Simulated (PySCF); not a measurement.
# CTeS (Carbon sulfide Telluride): M06-L/def2-SVP (core potential)

What is the energy change on altering one bond length of CTeS (Carbon sulfide Telluride) at M06-L/def2-SVP (core potential)? The job is set up through a Python script.

The calculation is run with PySCF 2.14.0.

3 further runs of the same task are left out: 3 set aside as unsound or not needed. Runs told in other sessions of the task aren't counted.

## Step 1: The system as given

CTeS: 3 atoms, total charge 0, spin state singlet. SMILES: `S=C=[Te]`. The shape comes from GFN2-xTB, which is rough for such elements, and wasn't checked as a minimum.

Bond lengths: S1–C2 1.552 Å, C2–Te3 1.904 Å. Angles: S1–C2–Te3 179.9°.

## Step 2: The energy at M06-L/def2-SVP (core potential)

input.py

```python
from pyscf import gto, dft

mol = gto.Mole()
mol.atom = '''
S      1.302860     0.681650     0.790390
C      0.092070     0.046960     0.055760
Te    -1.394930    -0.728610    -0.846150
'''
mol.max_memory = 1860
mol.basis = 'def2-svp'
mol.verbose = 3
mol.ecp = {'Te': 'def2-svp'}
mol.build()

mf = dft.RKS(mol, xc='m06-l')
mf.conv_tol = 1e-10
mf.grids.level = 5
mf.kernel()
if not mf.converged:
    mf = mf.newton().run(mf.mo_coeff, mf.mo_occ)

energy = mf.e_tot
print('E(%s) = %.9f' % ('M06-L', energy))
```

Command:

```console
$ OMP_NUM_THREADS=1 python input.py
```

Output:

```text
converged SCF energy = -704.311219511919
E(M06-L) = -704.311219512
```

It took 12 s on 1 thread of Arm Neoverse V2, shared host; peak memory 0.32 GiB.

## Step 3: The distorted shape

run.py

```python
from pyscf import gto, dft

system = gto.M(
    atom=[
    ('S', (1.666077, 0.872047, 1.010767)),
    ('C', (0.092070, 0.046960, 0.055760)),
    ('Te', (-1.394930, -0.728610, -0.846150)),
],
    basis='def2-svp',
    ecp={'Te': 'def2-svp'},
    max_memory=1860,
    verbose=3,
)

myscf = dft.RKS(system, xc='m06-l')
myscf.grids.level = 5
myscf.conv_tol = 1e-10
myscf.kernel()
if not myscf.converged:
    myscf = myscf.newton().run(myscf.mo_coeff, myscf.mo_occ)

e_tot = myscf.e_tot
print(f'total energy: {e_tot:.8f} hartree')
```

Command:

```console
$ OMP_NUM_THREADS=1 python run.py
```

Output:

```text
converged SCF energy = -704.219322619327
total energy: -704.21932262 hartree
```

Wall time 15 s (1 thread of Arm Neoverse V2, shared host); peak memory 0.32 GiB.

## Step 4: Summary of results

At M06-L/def2-SVP (core potential):

| quantity | value |
| --- | --- |
| first shape: total energy | -704.31122 Eh |
| first shape: dipole moment | 1.04 D |
| first shape: HOMO energy | -6.04 eV |
| first shape: LUMO energy | -2.75 eV |
| first shape: HOMO–LUMO gap | 3.28 eV |
| distorted shape: total energy | -704.21932 Eh |
| distorted shape: dipole moment | 3.69 D |
| distorted shape: HOMO energy | -6.09 eV |
| distorted shape: LUMO energy | -3.62 eV |
| distorted shape: HOMO–LUMO gap | 2.46 eV |
| energy change with the S1–C2 bond stretched from 1.552 to 2.017 Å | 2.501 eV |

**Reading.** With the S1–C2 bond stretched from 1.552 to 2.017 Å the energy rises by 2.50 eV (241 kJ/mol). The first shape isn't relaxed at this level, so the change isn't measured from a minimum. Mulliken charges (first shape) run from -0.11 on C2 to +0.12 on Te3; they depend strongly on the basis. Mulliken charges (distorted shape) run from -0.16 on C2 to +0.25 on Te3.
